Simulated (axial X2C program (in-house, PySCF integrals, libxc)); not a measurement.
# A two-component session on IAs⁺: EOM-EA-CCSD levels

Aim: EOM-EA-CCSD levels of IAs⁺, with spin–orbit coupling in the Hamiltonian from the start.

Method: two-component X2C with atomic mean-field terms, I dyall-acv3z, As dyall-acv3z; program: an in-house X2C program for linear molecules on PySCF integrals.

All values are calculated.

### Step 1. The job

File task.json:

```json
{"zs": [53, 33], "q": 1, "bas": ["dyall-acv3z", "dyall-acv3z"], "r0": 2.54, "eom": "ea", "thr": -2.0, "nmax": 92, "grid": [1, 0.96, 1.045, 0.92, 1.09, 1.15]}
```

Keys: zs atomic numbers; q charge; bas basis sets; r0 starting distance in Å; eom kind of EOM run; thr threshold in hartree for freezing inner shells (an s shell follows its p shell); nmax most natural virtual spinors; grid distances as factors.

Run with:

```sh
$ python soeom.py task.json out
```

Nuclei are Gaussian, cores are contracted, and the Gaunt term is on.

### Step 2. EOM-EA-CCSD at 2.384 Å

Reference: the closed shell IAs²⁺; 10 electrons correlated, 92 virtual spinors; roots sought by Ω: 1/2: 5, 3/2: 4, 5/2: 2, 7/2: 1.

Output:

```text
two-component X2C + atomic mean field  HF
basis functions 259  fitting functions 1353  grid points 5803
iter        total energy     max residual
   1      -9367.256822437     4.10e-01
   2      -9367.294214118     1.25e-02
   3      -9367.295565753     2.47e-02
   4      -9367.296330452     5.18e-03
   5      -9367.296451385     2.25e-03
   6      -9367.296496352     1.90e-03
   7      -9367.296503467     2.02e-04
   8      -9367.296505470     3.15e-04
   9      -9367.296507084     2.87e-04
  10      -9367.296508075     1.27e-04
  11      -9367.296508307     3.80e-05
  12      -9367.296508347     2.37e-05
  13      -9367.296508357     1.22e-05
  14      -9367.296508361     5.09e-06
  15      -9367.296508362     1.79e-06
converged
one-electron -13617.60332447  Coulomb 4129.57653666  exact exchange -262.36329067  xc functional 0.00000000  nuclear repulsion 388.22606623  atomic mean-field constant -5.13249611
correlated 10  virtual 346  natural virtual 92  E(MP2) -0.247718576  MP2 remainder -0.024113389
iter   CCSD correlation   residual
   1     -0.225831779   2.12e-01
   2     -0.236764141   1.19e-01
   3     -0.241644986   4.61e-02
   4     -0.242120287   1.82e-02
   5     -0.242328739   7.84e-03
   6     -0.242335498   2.37e-03
   7     -0.242346393   9.22e-04
   8     -0.242355237   5.28e-04
   9     -0.242350814   2.89e-04
  10     -0.242354812   1.33e-04
  11     -0.242352170   5.30e-05
  12     -0.242351983   1.76e-05
  13     -0.242351943   7.66e-06
  14     -0.242351890   4.49e-06
  15     -0.242351978   2.49e-06
  16     -0.242351956   1.03e-06
  17     -0.242351954   3.94e-07
(T) -0.017756758  T1 0.0629  D1 0.1090  max T2 0.113
EOM-EA-CCSD roots
2*Omega      energy/Eh   energy/eV  one-particle weight
    1      -0.54417237    -14.8077      0.939
    1      -0.40923858    -11.1359      0.950
    1      -0.34339812     -9.3443      0.000
    1      -0.32925501     -8.9595      0.001
    1      -0.31222400     -8.4960      0.005
    3      -0.53228344    -14.4842      0.943
    3      -0.34579956     -9.4097      0.000
    3      -0.32800794     -8.9256      0.000
    3      -0.30127170     -8.1980      0.029
    5      -0.35027916     -9.5316      0.000
    5      -0.29786295     -8.1053      0.028
    7      -0.31223963     -8.4965      0.001
```

T1 in the output is the amplitude norm over the root of the electron number; divide by √2 for the Lee–Taylor value.

```
  Ω  binding energy (eV)  above lowest (cm⁻¹)                         spinor  weight
1/2               14.808                    0   72% As pπ, 12% I pπ, 8% I dπ    0.94
3/2               14.484                 2610   62% As pπ, 22% I pπ, 8% I dπ    0.94
1/2               11.136                29610  32% As pσ, 28% I pσ, 16% I dσ    0.95
```

It took 10 s on 1 thread of Arm Neoverse V2, shared host; peak memory 0.74 GiB.

### Step 3. EOM-EA-CCSD at 2.289 Å

```
  Ω  binding energy (eV)  above lowest (cm⁻¹)                         spinor  weight
1/2               14.687                    0  67% As pπ, 14% I pπ, 10% I dπ    0.94
3/2               14.369                 2560   59% As pπ, 21% I pπ, 9% I dπ    0.95
1/2               10.648                32570  29% As pσ, 26% I pσ, 20% I dσ    0.95
```

It took 12 s on 1 thread of Arm Neoverse V2, shared host; peak memory 0.75 GiB.

### Step 4. EOM-EA-CCSD at 2.491 Å

```
  Ω  binding energy (eV)  above lowest (cm⁻¹)                         spinor  weight
1/2               14.925                    0   76% As pπ, 11% I pπ, 7% I dπ    0.93
3/2               14.602                 2600   64% As pπ, 22% I pπ, 6% I dπ    0.94
1/2               11.649                26420  34% As pσ, 31% I pσ, 13% I dσ    0.95
```

Wall time 13 s (1 thread of Arm Neoverse V2, shared host); peak memory 0.78 GiB.

### Step 5. EOM-EA-CCSD at 2.193 Å

```
  Ω  binding energy (eV)  above lowest (cm⁻¹)                          spinor  weight
1/2               14.551                    0   63% As pπ, 15% I pπ, 12% I dπ    0.95
3/2               14.235                 2550   56% As pπ, 21% I pπ, 11% I dπ    0.95
1/2               10.120                35740   26% As pσ, 24% I pσ, 24% I dσ    0.95
1/2                8.093                52090  31% As sσ, 29% I sσ, 18% As dσ    0.97
```

It took 11 s on 1 thread of Arm Neoverse V2, shared host; peak memory 0.84 GiB.

### Step 6. EOM-EA-CCSD at 2.599 Å

```
  Ω  binding energy (eV)  above lowest (cm⁻¹)                         spinor  weight
1/2               15.020                    0            79% As pπ, 10% I pπ    0.93
3/2               14.695                 2620            68% As pπ, 21% I pπ    0.93
1/2               12.091                23620  35% As pσ, 34% I pσ, 10% I dσ    0.95
```

Wall time 12 s (1 thread of Arm Neoverse V2, shared host); peak memory 0.84 GiB.

### Step 7. EOM-EA-CCSD at 2.742 Å

```
  Ω  binding energy (eV)  above lowest (cm⁻¹)                        spinor  weight
1/2               15.124                    0           73% As pπ, 14% I pπ    0.92
3/2               14.833                 2350           82% As pπ, 11% I pπ    0.92
1/2               12.591                20430  40% I pσ, 33% As pσ, 7% I dσ    0.94
```

It took 14 s on 1 thread of Arm Neoverse V2, shared host; peak memory 0.84 GiB.

### Step 8. Curves of the states

Energies in eV from the lowest point of the lowest state; states are followed by energy order within each Ω.

```
R (Å)  (1)Ω=1/2  (1)Ω=3/2  (2)Ω=1/2
2.193    0.4057    0.7221    4.8364
2.289    0.0832    0.4006    4.1215
2.384    0.0000    0.3235    3.6717
2.491    0.0861    0.4088    3.3622
2.599    0.3036    0.6288    3.2324
2.742    0.6946    0.9854    3.2271
```

### Step 9. Outcome

| quantity | value |
| --- | --- |
| lowest root at 2.384 Å | Ω = 1/2, 14.808 eV |
| next root | Ω = 3/2, about 2610 cm⁻¹ higher |
| T1 of the reference | 0.044 |

In words: The added electron is bound by 14.81 eV in a spinor of 72% As pπ, 12% I pπ, 8% I dπ. Errors of 0.1 to 0.3 eV are usual at this size, and roots led by higher excitations are left out, so the list is incomplete, and low states of that kind can be missing. The reference has multireference character, which lowers the reliability.
